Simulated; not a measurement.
# ZnBiO: a trial structure relaxed, part 2 of 3

The task: take a trial cell of ZnBiO to zero force and stress.

DFT PBE, scalar-relativistic, plane waves, PAW.

## (3) Rough relaxation on the coarse mesh

Input file input.yaml:

```yaml
crystal:
  lattice:
    - [3.32618152, 0.0, 0.0]
    - [0.0, 3.32618152, 0.0]
    - [0.0, 0.0, 4.57271359]
  atoms:
    - { symbol: Zn, position: [0.0, 0.0, 0.0] }
    - { symbol: Bi, position: [0.0, 0.0, 0.5] }
    - { symbol: O, position: [0.5, 0.5, 0.0] }
basis:
  ecutwfc: 420
kpoints:
  mp_grid: { grid: [6, 6, 4] }
hamiltonian:
  xc: pbe
scf:
  occupations: { method: gaussian, width: 0.1 }
  lower_state_search: "off"
output:
  forces: true
  stress: true
  eigenvalues: true
relax:
  adjacent_minimum: "off"
  f_tol: 0.04
  max_steps: 70
  cell: { stress_tol: 0.4 }
```

Run with:

```bash
dft run input.yaml --threads 1 --pin off --max-ram 2560MiB --backend cpu --events-out ev --progress --plain --runs-dir out
```

Log:

```text
Warning: RAYON_NUM_THREADS=1 ignored (pool sized by the plan → 1); use --threads N
Engine: dft, x86_64-unknown-linux-gnu
Pseudopotentials: kind: paw
Pseudopotential: Zn, paw, valence charge 12, recommended cutoff 420 eV (normal), Zn.paw
Pseudopotential: Bi, paw, valence charge 15, recommended cutoff 420 eV (normal), Bi.paw
Pseudopotential: O, paw, valence charge 6, recommended cutoff 420 eV (normal), O.paw
Functional definition: PBE
  parameter kappa = 0.804
  parameter beta = 0.06672455060314922
  exchange = pbe_x(kappa = kappa, mu = beta*pi^2/3)
  correlation = pbe_c(beta = beta)
Crystal: 3 atoms, lattice volume = 50.590 Å³
Basis set: ecut = 420 eV, 999 PW (Γ), exchange–correlation on 48×48×64 points (8 copies of the dense FFT grid, shifted against one another)
Bands: 21, of which v1, the nominal top of the filled ones, is band 17 counted from 1 (16 counted from 0)
Symmetry: 16 space group operations
Space group: P4/mmm (ITA 123), of the structure as read, at distance tolerance 3.7e-5 Å
k-points: 30 of 144
Non-local potential: Zn, projectors of the file, l = 0: 2, l = 1: 2, l = 2: 3, l = 3: 1
Non-local potential: Bi, projectors of the file, l = 0: 2, l = 1: 2, l = 2: 2, l = 3: 2
Non-local potential: O, projectors of the file, l = 0: 2, l = 1: 2, l = 2: 1
PAW form: soft (Blöchl's): semilocal exchange-correlation on the pseudo side does not see the compensation charge
PAW one-centre angular grid: Zn, 590 points (default); XC on 64 Gauss nodes
PAW one-centre angular grid: Bi, 590 points (default); XC on 64 Gauss nodes
PAW one-centre angular grid: O, 110 points (default); XC on 64 Gauss nodes
Initial density: superposition of atomic densities (neutral atoms: chi_scale 0, normalization atom), corrected by the library's trained network
Initial wavefunctions: pseudopotential atomic-orbital guess
Functional: x = pbe(κ = 0.804, μ = 0.2195149727645171), c = pbe(β = 0.06672455060314922)
SCF iter   1: F=—  HF=-16279.221253 eV  |F-HF|=—  |Δ(HF+E_count)|=         —  Δρ=8.36e-3  dr2=1.92e-2  ethr=1.77e-3  ⟨swp⟩=5.6  Hψ=2847  notcnv=0
preconditioner: auto → none  [insulator: Δε(μ)=0.113 eV  Ē_g=16.772 eV  σ=0.100 eV  W_gap=0.53  n_scr=14 (ndim 8)  ℏωp=30.0 eV  f_vac=0.000  D(μ)=2.00/eV (n_scr^D=18)  ε∞_Penn≈4.2]
SCF iter   2: F=—  HF=-16279.217948 eV  |F-HF|=—  |Δ(HF+E_count)|=   3.30e-3  Δρ=2.58e-3  dr2=2.24e-3  ethr=5.81e-5  ⟨swp⟩=2.0  Hψ=1123  notcnv=0
SCF iter   3: F=—  HF=-16279.217399 eV  |F-HF|=—  |Δ(HF+E_count)|=   5.48e-4  Δρ=1.38e-3  dr2=5.21e-4  ethr=6.80e-6  ⟨swp⟩=2.0  Hψ=890  notcnv=0
SCF iter   4: F=—  HF=-16279.217300 eV  |F-HF|=—  |Δ(HF+E_count)|=   9.97e-5  Δρ=1.17e-4  dr2=2.73e-6  ethr=1.58e-6  ⟨swp⟩=2.0  Hψ=804  notcnv=0
SCF iter   5: F=—  HF=-16279.217244 eV  |F-HF|=—  |Δ(HF+E_count)|=   5.59e-5  Δρ=5.04e-5  dr2=4.94e-7  ethr=8.27e-9  ⟨swp⟩=2.3  Hψ=1134  notcnv=0
SCF iter   6: F=-16279.217244 eV  HF=-16279.217244 eV  |F-HF|=9.78e-9  |Δ(HF+E_count)|=   3.39e-7  Δρ=8.22e-6  dr2=1.65e-8  ethr=3.03e-10  ⟨swp⟩=7.3  Hψ=3288  notcnv=0
SCF 1 converged in 6 iterations: F = -16279.217244 eV  dr2 = 1.65e-8
relax step   1: F+E_penalty+E_count = -16279.21724398 eV  Δ(F+E_penalty+E_count) = +0.000e0 eV  max|allowed force component| = 7.714e-28 eV/Å  Δτ_max = 0.0000 Å  P = +16.243 GPa  Ω = 50.590 Å³  (6 SCF iters, dr2 threshold 1.00e-7 eV, accepted)
Crystal: 3 atoms, lattice volume = 52.137 Å³
Basis set: ecut = 420 eV, 1041 PW (Γ), exchange–correlation on 48×48×64 points (8 copies of the dense FFT grid, shifted against one another)
Initial density: handed on by an earlier stage of this run
Initial wavefunctions: those handed on with the density
iter 1 solved again at ethr=1.09e-4 eV; its pass at ethr=3.10e-3 eV (dr2=3.60e-2 eV) is discarded
SCF iter   1: F=—  HF=-16280.110741 eV  |F-HF|=—  |Δ(HF+E_count)|=         —  Δρ=7.75e-3  dr2=3.67e-2  ethr=1.09e-4  ⟨swp⟩=1.6  Hψ=3962  notcnv=0
preconditioner: auto → Kerker (q_TF=auto, 2.528 Å⁻¹)  [metal: Δε(μ)=0.109 eV  Ē_g=16.552 eV  σ=0.100 eV  W_gap=0.44  n_scr=14 (ndim 8)  ℏωp=29.5 eV  f_vac=0.000  D(μ)=1.42/eV (n_scr^D=6)]
SCF iter   2: F=—  HF=-16280.103416 eV  |F-HF|=—  |Δ(HF+E_count)|=   7.32e-3  Δρ=4.17e-3  dr2=1.32e-2  ethr=1.09e-4  ⟨swp⟩=1.0  Hψ=631  notcnv=0
preconditioner: auto → none  [insulator: Δε(μ)=0.133 eV  Ē_g=16.551 eV  σ=0.100 eV  W_gap=0.55  n_scr=14 (ndim 8)  ℏωp=29.5 eV  f_vac=0.000  D(μ)=1.54/eV (n_scr^D=6)  ε∞_Penn≈4.2]
SCF iter   3: F=—  HF=-16280.099233 eV  |F-HF|=—  |Δ(HF+E_count)|=   4.18e-3  Δρ=5.69e-4  dr2=1.55e-4  ethr=4.01e-5  ⟨swp⟩=2.1  Hψ=956  notcnv=0
SCF iter   4: F=—  HF=-16280.099229 eV  |F-HF|=—  |Δ(HF+E_count)|=   4.03e-6  Δρ=2.40e-4  dr2=1.70e-5  ethr=4.70e-7  ⟨swp⟩=2.0  Hψ=1100  notcnv=0
SCF iter   5: F=—  HF=-16280.099223 eV  |F-HF|=—  |Δ(HF+E_count)|=   6.06e-6  Δρ=6.89e-5  dr2=1.83e-6  ethr=5.16e-8  ⟨swp⟩=2.0  Hψ=898  notcnv=0
SCF iter   6: F=-16280.099223 eV  HF=-16280.099223 eV  |F-HF|=3.13e-8  |Δ(HF+E_count)|=   2.78e-7  Δρ=1.66e-5  dr2=8.20e-8  ethr=9.09e-10  ⟨swp⟩=7.0  Hψ=3336  notcnv=0
SCF 2 converged in 6 iterations: F = -16280.099223 eV  dr2 = 8.20e-8
relax step   2: F+E_penalty+E_count = -16280.09922300 eV  Δ(F+E_penalty+E_count) = -8.820e-1 eV  max|allowed force component| = 1.089e-30 eV/Å  Δτ_max = 0.0000 Å  P = +7.204 GPa  Ω = 52.137 Å³  energy of the carried Pulay correction = -3.159e-3 eV  (6 SCF iters, dr2 threshold 3.00e-7 eV, accepted)
Crystal: 3 atoms, lattice volume = 51.441 Å³
Basis set: ecut = 420 eV, 1001 PW (Γ), exchange–correlation on 48×48×64 points (8 copies of the dense FFT grid, shifted against one another)
iter 1 solved again at ethr=1.09e-4 eV; its pass at ethr=3.10e-3 eV (dr2=3.61e-2 eV) is discarded
SCF iter   1: F=—  HF=-16280.805078 eV  |F-HF|=—  |Δ(HF+E_count)|=         —  Δρ=7.09e-3  dr2=3.67e-2  ethr=1.09e-4  ⟨swp⟩=1.7  Hψ=4255  notcnv=0
preconditioner: auto → Kerker (q_TF=auto, 2.534 Å⁻¹)  [metal: Δε(μ)=0.064 eV  Ē_g=16.556 eV  σ=0.100 eV  W_gap=0.33  n_scr=16 (ndim 8)  ℏωp=29.7 eV  f_vac=0.000  D(μ)=1.86/eV (n_scr^D=16)]
SCF iter   2: F=—  HF=-16280.798158 eV  |F-HF|=—  |Δ(HF+E_count)|=   6.92e-3  Δρ=4.00e-3  dr2=1.60e-2  ethr=1.09e-4  ⟨swp⟩=1.0  Hψ=630  notcnv=0
SCF iter   3: F=—  HF=-16280.793469 eV  |F-HF|=—  |Δ(HF+E_count)|=   4.69e-3  Δρ=9.20e-4  dr2=1.39e-3  ethr=4.84e-5  ⟨swp⟩=2.2  Hψ=935  notcnv=0
SCF iter   4: F=—  HF=-16280.793327 eV  |F-HF|=—  |Δ(HF+E_count)|=   1.42e-4  Δρ=8.35e-4  dr2=2.39e-4  ethr=4.22e-6  ⟨swp⟩=2.1  Hψ=975  notcnv=0
SCF iter   5: F=—  HF=-16280.793162 eV  |F-HF|=—  |Δ(HF+E_count)|=   1.65e-4  Δρ=2.73e-4  dr2=6.07e-5  ethr=7.23e-7  ⟨swp⟩=3.0  Hψ=1066  notcnv=0
SCF iter   6: F=—  HF=-16280.793303 eV  |F-HF|=—  |Δ(HF+E_count)|=   1.42e-4  Δρ=9.85e-5  dr2=5.68e-6  ethr=1.84e-7  ⟨swp⟩=2.1  Hψ=971  notcnv=0
SCF iter   7: F=—  HF=-16280.793303 eV  |F-HF|=—  |Δ(HF+E_count)|=   6.44e-7  Δρ=2.50e-5  dr2=3.55e-7  ethr=1.72e-8  ⟨swp⟩=2.1  Hψ=930  notcnv=0
SCF iter   8: F=-16280.793303 eV  HF=-16280.793303 eV  |F-HF|=5.34e-9  |Δ(HF+E_count)|=   1.30e-7  Δρ=6.88e-6  dr2=3.01e-8  ethr=9.09e-10  ⟨swp⟩=7.1  Hψ=3303  notcnv=0
SCF 3 converged in 8 iterations: F = -16280.793303 eV  dr2 = 3.01e-8
relax step   3: F+E_penalty+E_count = -16280.79330264 eV  Δ(F+E_penalty+E_count) = -6.941e-1 eV  max|allowed force component| = 3.140e-30 eV/Å  Δτ_max = 0.0000 Å  P = +4.359 GPa  Ω = 51.441 Å³  energy of the carried Pulay correction = -2.463e-3 eV  (8 SCF iters, dr2 threshold 3.00e-7 eV, accepted)
[... from here on, the SCF cycles and remarks between the steps are left out ...]
relax step   4: F+E_penalty+E_count = -16281.20047637 eV  Δ(F+E_penalty+E_count) = -4.072e-1 eV  max|allowed force component| = 1.561e-30 eV/Å  Δτ_max = 0.0000 Å  P = +3.709 GPa  Ω = 50.875 Å³  energy of the carried Pulay correction = -1.979e-3 eV  (7 SCF iters, dr2 threshold 3.00e-7 eV, accepted)
relax step   5: F+E_penalty+E_count = -16281.38304261 eV  Δ(F+E_penalty+E_count) = -1.826e-1 eV  max|allowed force component| = 2.054e-30 eV/Å  Δτ_max = 0.0000 Å  P = +1.859 GPa  Ω = 51.510 Å³  energy of the carried Pulay correction = -3.588e-3 eV  (7 SCF iters, dr2 threshold 3.00e-7 eV, accepted)
relax step   6: F+E_penalty+E_count = -16281.43980109 eV  Δ(F+E_penalty+E_count) = -5.676e-2 eV  max|allowed force component| = 1.545e-30 eV/Å  Δτ_max = 0.0000 Å  P = -0.792 GPa  Ω = 52.694 Å³  energy of the carried Pulay correction = -6.136e-3 eV  (7 SCF iters, dr2 threshold 3.00e-7 eV, accepted)
relax step   7: F+E_penalty+E_count = -16281.44224527 eV  Δ(F+E_penalty+E_count) = -2.444e-3 eV  max|allowed force component| = 2.539e-30 eV/Å  Δτ_max = 0.0000 Å  P = -0.200 GPa  Ω = 52.398 Å³  energy of the carried Pulay correction = -5.675e-3 eV  (6 SCF iters, dr2 threshold 3.00e-7 eV, accepted)
relax step   8: F+E_penalty+E_count = -16281.61342611 eV  Δ(F+E_penalty+E_count) = -1.712e-1 eV  max|allowed force component| = 1.588e-30 eV/Å  Δτ_max = 0.0000 Å  P = +3.206 GPa  Ω = 52.398 Å³  stress off target by 9.26e0 GPa  SCF on the basis re-selected at this cell (its energy is not comparable with the rows above)  (8 SCF iters)
relax step   9: F+E_penalty+E_count = -16281.71412121 eV  Δ(F+E_penalty+E_count) = -1.007e-1 eV  max|allowed force component| = 1.623e-30 eV/Å  Δτ_max = 0.0000 Å  P = +2.380 GPa  Ω = 53.717 Å³  energy of the carried Pulay correction = -2.903e-3 eV  (8 SCF iters, dr2 threshold 3.00e-7 eV, accepted)
relax step  10: F+E_penalty+E_count = -16281.78147140 eV  Δ(F+E_penalty+E_count) = -6.735e-2 eV  max|allowed force component| = 1.516e-30 eV/Å  Δτ_max = 0.0000 Å  P = +1.636 GPa  Ω = 55.154 Å³  energy of the carried Pulay correction = -6.649e-3 eV  (8 SCF iters, dr2 threshold 3.00e-7 eV, accepted)
relax step  11: F+E_penalty+E_count = -16281.82002126 eV  Δ(F+E_penalty+E_count) = -3.855e-2 eV  max|allowed force component| = 2.671e-30 eV/Å  Δτ_max = 0.0000 Å  P = +0.934 GPa  Ω = 56.694 Å³  energy of the carried Pulay correction = -1.144e-2 eV  (6 SCF iters, dr2 threshold 3.00e-7 eV, accepted)
relax step  12: F+E_penalty+E_count = -16281.83078549 eV  Δ(F+E_penalty+E_count) = -1.076e-2 eV  max|allowed force component| = 4.472e-30 eV/Å  Δτ_max = 0.0000 Å  P = +0.206 GPa  Ω = 58.266 Å³  energy of the carried Pulay correction = -1.728e-2 eV  (6 SCF iters, dr2 threshold 3.00e-7 eV, accepted)
relax step  13: F+E_penalty+E_count = -16281.88715161 eV  Δ(F+E_penalty+E_count) = -5.637e-2 eV  max|allowed force component| = 3.953e-30 eV/Å  Δτ_max = 0.0000 Å  P = +1.000 GPa  Ω = 58.266 Å³  stress off target by 2.61e0 GPa  SCF on the basis re-selected at this cell (its energy is not comparable with the rows above)  (7 SCF iters)
relax step  14: F+E_penalty+E_count = -16281.90840586 eV  Δ(F+E_penalty+E_count) = -2.125e-2 eV  max|allowed force component| = 4.244e-30 eV/Å  Δτ_max = 0.0000 Å  P = +0.629 GPa  Ω = 60.024 Å³  energy of the carried Pulay correction = -3.527e-3 eV  (6 SCF iters, dr2 threshold 3.00e-7 eV, accepted)
relax step  15: F+E_penalty+E_count = -16281.91972170 eV  Δ(F+E_penalty+E_count) = -1.132e-2 eV  max|allowed force component| = 1.577e-30 eV/Å  Δτ_max = 0.0000 Å  P = +0.227 GPa  Ω = 61.887 Å³  energy of the carried Pulay correction = -8.103e-3 eV  (6 SCF iters, dr2 threshold 3.00e-7 eV, accepted)
relax step  16: F+E_penalty+E_count = -16281.92053873 eV  Δ(F+E_penalty+E_count) = -8.170e-4 eV  max|allowed force component| = 1.487e-30 eV/Å  Δτ_max = 0.0000 Å  P = +0.284 GPa  Ω = 63.543 Å³  energy of the carried Pulay correction = -1.299e-2 eV  (6 SCF iters, dr2 threshold 3.00e-7 eV, accepted)
relax step  17: F+E_penalty+E_count = -16281.92048488 eV  Δ(F+E_penalty+E_count) = +5.384e-5 eV  max|allowed force component| = 4.930e-31 eV/Å  Δτ_max = 0.0000 Å  P = +0.043 GPa  Ω = 63.635 Å³  energy of the carried Pulay correction = -1.329e-2 eV  (6 SCF iters, dr2 threshold 3.00e-7 eV, accepted)
relax step  18: F+E_penalty+E_count = -16281.94467952 eV  Δ(F+E_penalty+E_count) = -2.419e-2 eV  max|allowed force component| = 1.598e-30 eV/Å  Δτ_max = 0.0000 Å  P = +0.280 GPa  Ω = 63.635 Å³  stress off target by 8.25e-1 GPa  SCF on the basis re-selected at this cell (its energy is not comparable with the rows above)  (7 SCF iters)
relax step  19: F+E_penalty+E_count = -16281.94777567 eV  Δ(F+E_penalty+E_count) = -3.096e-3 eV  max|allowed force component| = 1.635e-30 eV/Å  Δτ_max = 0.0000 Å  P = +0.160 GPa  Ω = 65.051 Å³  energy of the carried Pulay correction = -2.635e-3 eV  (5 SCF iters, dr2 threshold 3.00e-7 eV, accepted)
relax step  20: F+E_penalty+E_count = -16281.94675420 eV  Δ(F+E_penalty+E_count) = +1.021e-3 eV  max|allowed force component| = 1.019e-30 eV/Å  Δτ_max = 0.0000 Å  P = +0.035 GPa  Ω = 66.554 Å³  energy of the carried Pulay correction = -5.878e-3 eV  (5 SCF iters, dr2 threshold 3.00e-7 eV, accepted)
Basis set: ecut = 420 eV, 1277 PW (Γ), exchange–correlation on 40×40×108 points (8 copies of the dense FFT grid, shifted against one another)
iter 1 solved again at ethr=2.27e-7 eV; its pass at ethr=3.10e-3 eV (dr2=7.48e-5 eV) is discarded
SCF iter   1: F=—  HF=-16281.950843 eV  |F-HF|=—  |Δ(HF+E_count)|=         —  Δρ=6.09e-4  dr2=2.48e-5  ethr=2.27e-7  ⟨swp⟩=3.4  Hψ=4935  notcnv=0
preconditioner: auto → LDOS  [insulator: Δε(μ)=0.201 eV  Ē_g=15.777 eV  σ=0.100 eV  W_gap=0.79  n_scr=16 (ndim 8)  ℏωp=26.1 eV  f_vac=0.054  D(μ)=0.62/eV (n_scr^D=2)  ε∞_Penn≈3.7  β→1.0]
SCF iter   2: F=—  HF=-16281.954211 eV  |F-HF|=—  |Δ(HF+E_count)|=   3.37e-3  Δρ=2.04e-4  dr2=2.12e-5  ethr=7.52e-8  ⟨swp⟩=2.0  Hψ=976  notcnv=0
SCF iter   3: F=—  HF=-16281.954197 eV  |F-HF|=—  |Δ(HF+E_count)|=   1.39e-5  Δρ=3.98e-5  dr2=2.58e-7  ethr=6.42e-8  ⟨swp⟩=2.0  Hψ=961  notcnv=0
SCF iter   4: F=—  HF=-16281.954209 eV  |F-HF|=—  |Δ(HF+E_count)|=   1.13e-5  Δρ=1.19e-5  dr2=7.13e-8  ethr=7.80e-10  ⟨swp⟩=2.0  Hψ=972  notcnv=0
SCF iter   5: F=—  HF=-16281.954209 eV  |F-HF|=—  |Δ(HF+E_count)|=   1.26e-8  Δρ=1.19e-5  dr2=5.54e-8  ethr=2.16e-10  ⟨swp⟩=2.0  Hψ=968  notcnv=0
SCF iter   6: F=—  HF=-16281.954209 eV  |F-HF|=—  |Δ(HF+E_count)|=   2.70e-8  Δρ=2.45e-6  dr2=2.57e-9  ethr=1.68e-10  ⟨swp⟩=2.0  Hψ=851  notcnv=0
SCF iter   7: F=-16281.954209 eV  HF=-16281.954209 eV  |F-HF|=3.27e-11  |Δ(HF+E_count)|=   4.99e-9  Δρ=2.87e-7  dr2=3.92e-11  ethr=5.82e-12  ⟨swp⟩=4.5  Hψ=2219  notcnv=0
SCF 21 converged in 7 iterations: F = -16281.954209 eV  dr2 = 3.92e-11
relax step  21: F+E_penalty+E_count = -16281.95420868 eV  Δ(F+E_penalty+E_count) = -7.454e-3 eV  max|allowed force component| = 1.047e-30 eV/Å  Δτ_max = 0.0000 Å  P = +0.074 GPa  Ω = 66.554 Å³  stress off target by 2.30e-1 GPa  SCF on the basis re-selected at this cell (its energy is not comparable with the rows above)  (7 SCF iters)
basis re-selected at this cell: Δ(F+E_penalty+E_count) = -7.454e-3 eV, ΔP = +0.039 GPa vs the last step (what re-selecting the basis moved, of the pressure what is left beyond the Pulay correction that the steps carried, after the strain that the cell walked since its last selection, with what the two solves' SCF thresholds leave and, on support functions, any second-order correction that the steps lacked; it is no measure of the basis error at this ecutwfc). The dense FFT grid was sized anew with the basis: this SCF ran on 20×20×54 points, the steps before it on 20×20×50, so part of this shift can come from that change (see relax.cell in the input reference). This SCF's stress stands 2.30e-1 GPa from its target on what of the cell is left free (relax.cell.stress_tol is 4.00e-1 GPa) and its largest allowed force component is 1.05e-30 eV/Å (relax.f_tol is 4.00e-2 eV/Å): within both
SCF converged after 7 iterations
Free energy (F): -16281.954209 eV
Harris-Foulkes:  -16281.954209 eV  (|F-HF|=3.27e-11)
Internal energy: -16281.951107 eV  (E = F + TS)
E sigma→0 (E₀):  -16281.952658 eV
Entropy (-TS):   -0.003102 eV (-1.034 meV/atom)
Fermi energy:    7.213216 eV
--- Per-component energies (eV) ---
  E_band       = -123.013580
  E_kinetic    = 606.105677
  E_local      = -4104.543692  (includes V_loc(G=0)·N_el)
  E_nonlocal   = 1226.852939
  E_hartree    = 1581.164673
  E_xc         = -359.929980
  E_vxc        = -287.386382  (∫ρ·V_xc dr)
  E_paw        = -12653.615985  (= ΣΔE_a)
  E_vpaw       = -726.372863  (= ΣTr[D̂ρ^β])
  E_aug_tail   = 0.001579  (compensation charges beyond the density's cutoff)
  E_ewald      = -2577.986319
  E_smearing   = -0.003102  (= −TS)
  E_closure    = 0.000000  (closes the sum)
  Σ components = -16281.954209   (vs F -16281.954209, Δ=0.00e0)
--- Forces (eV/Å), atoms counted from 1 ---
  atom   1  Zn     0.00000000    -0.00000000     0.00000000
  atom   2  Bi     0.00000000     0.00000000     0.00000000
  atom   3  O      0.00000000     0.00000000     0.00000000
  max |Σ_I F_I| component: 1.59e-30 eV/Å
--- Stress (GPa, compression-positive) ---
       -0.004671      -0.000000      -0.000000
       -0.000000      -0.004671       0.000000
       -0.000000       0.000000       0.230354
  P = ⅓ Tr σ = 0.0737 GPa (0.737 kbar)
--- Band table (eV; the first three rows and the last of 30) ---
  k-point 0: bands = ["-15.9597", "-15.5775", "-15.2381", "-15.2381", "-15.1873", "-10.5013", "-5.9495", "1.3017", "1.4964", "1.6382", "1.6382", "1.8565", "3.2711", "5.1125", "5.1125", "5.5411", "7.5289", "13.2715", "13.2715", "13.4883", "13.9238"]
  k-point 1: bands = ["-15.9597", "-15.5775", "-15.2381", "-15.2381", "-15.1873", "-10.5010", "-5.9517", "1.3017", "1.4688", "1.6382", "1.6382", "1.8565", "3.5251", "5.0222", "5.1126", "5.1126", "8.0429", "12.0500", "13.2709", "13.2709", "15.7900"]
  k-point 2: bands = ["-15.9597", "-15.5775", "-15.2380", "-15.2380", "-15.1873", "-10.5007", "-5.9538", "1.3018", "1.4439", "1.6381", "1.6381", "1.8565", "4.1700", "4.1940", "5.1129", "5.1129", "8.5539", "11.2767", "13.2703", "13.2703", "17.9324"]
  k-point 29: bands = ["-15.6670", "-15.4469", "-15.4469", "-15.1764", "-14.9422", "-9.5836", "0.3415", "1.4259", "1.4259", "1.5339", "2.0974", "2.4113", "2.7409", "2.7409", "4.8094", "4.8094", "5.9029", "9.1567", "11.5244", "11.5438", "14.7962"]
--- Relaxed structure (17 steps of the walk, 17 accepted, 4 SCFs on fresh bases) ---
  F+E_penalty+E_count = -16281.95420868 eV   max|allowed force component| = 1.047e-30 eV/Å   (the final SCF, on the basis selected at the relaxed cell)
  cell:  # Å, volume = 66.5538 Å³
    - [2.954713898522062, -2.230035133774199e-33, 1.099593670527777e-32]
    - [-1.5155578579047956e-34, 2.954713898522062, -3.18267150160007e-33]
    - [1.1306931715494422e-32, -4.3754212271230315e-33, 7.623286093353387]
  atoms:
    - { symbol: Zn, position: [-2.8928717875037917e-33, -1.091319440479371e-35, -3.15464210865672e-36] }
    - { symbol: Bi, position: [3.086247608005746e-33, 7.485150825567561e-36, 0.5] }
    - { symbol: O, position: [0.5, 0.5, 9.150518652130026e-37] }
```

Run time: 41 s. Hardware: 1 thread of Intel Xeon at 2.60GHz (Ice Lake), shared host; peak memory 0.43 GiB.

Relaxation path:

| step | E - E(step 1) (eV/cell) | largest force component (eV/Å) | pressure (GPa) | volume (Å³) |
| --- | --- | --- | --- | --- |
| 1 | 0.0000 | 0.0000 | 16.24 | 50.59 |
| 2 | -0.8820 | 0.0000 | 7.20 | 52.14 |
| 3 | -1.5761 | 0.0000 | 4.36 | 51.44 |
| 4 | -1.9832 | 0.0000 | 3.71 | 50.87 |
| 5 | -2.1658 | 0.0000 | 1.86 | 51.51 |
| 6 | -2.2226 | 0.0000 | -0.79 | 52.69 |
| 7 | -2.2250 | 0.0000 | -0.20 | 52.40 |
| 8 | -2.3962 | 0.0000 | 3.21 | 52.40 |
| 9 | -2.4969 | 0.0000 | 2.38 | 53.72 |
| 10 | -2.5642 | 0.0000 | 1.64 | 55.15 |
| 11 | -2.6028 | 0.0000 | 0.93 | 56.69 |
| 12 | -2.6135 | 0.0000 | 0.21 | 58.27 |
| 13 | -2.6699 | 0.0000 | 1.00 | 58.27 |
| 14 | -2.6912 | 0.0000 | 0.63 | 60.02 |
| 15 | -2.7025 | 0.0000 | 0.23 | 61.89 |
| 16 | -2.7033 | 0.0000 | 0.28 | 63.54 |
| 17 | -2.7032 | 0.0000 | 0.04 | 63.64 |
| 18 | -2.7274 | 0.0000 | 0.28 | 63.64 |
| 19 | -2.7305 | 0.0000 | 0.16 | 65.05 |
| 20 | -2.7295 | 0.0000 | 0.03 | 66.55 |
| 21 | -2.7370 | 0.0000 | 0.07 | 66.55 |

Step 1 is the start. Steps 8, 13, 18, 21 each repeat the geometry before them on a plane-wave basis chosen anew, so the energy can jump there without any move. The walk judges its steps with a correction for the finite basis (Pulay term) that this column leaves out, so accepted steps can climb here and lower ones be refused.

|  | before | after | change |
| --- | --- | --- | --- |
| a (Å) | 3.326 | 2.955 | -11.2 % |
| b (Å) | 3.326 | 2.955 | -11.2 % |
| c (Å) | 4.573 | 7.623 | +66.7 % |
| volume (Å³/atom) | 16.86 | 22.18 | +31.6 % |
| shortest distance (Å) | 2.286 | 2.089 | -8.6 % |
| space group (0.01 Å) | P4/mmm | P4/mmm | same |

The end holds layers, chains or molecules that no bond joins, and this functional has no dispersion term, so the space between them comes out too large.

The run keeps the 16 symmetry operations of the start, so it could not have lowered the symmetry.

(Part 2 of 3 ends here.)
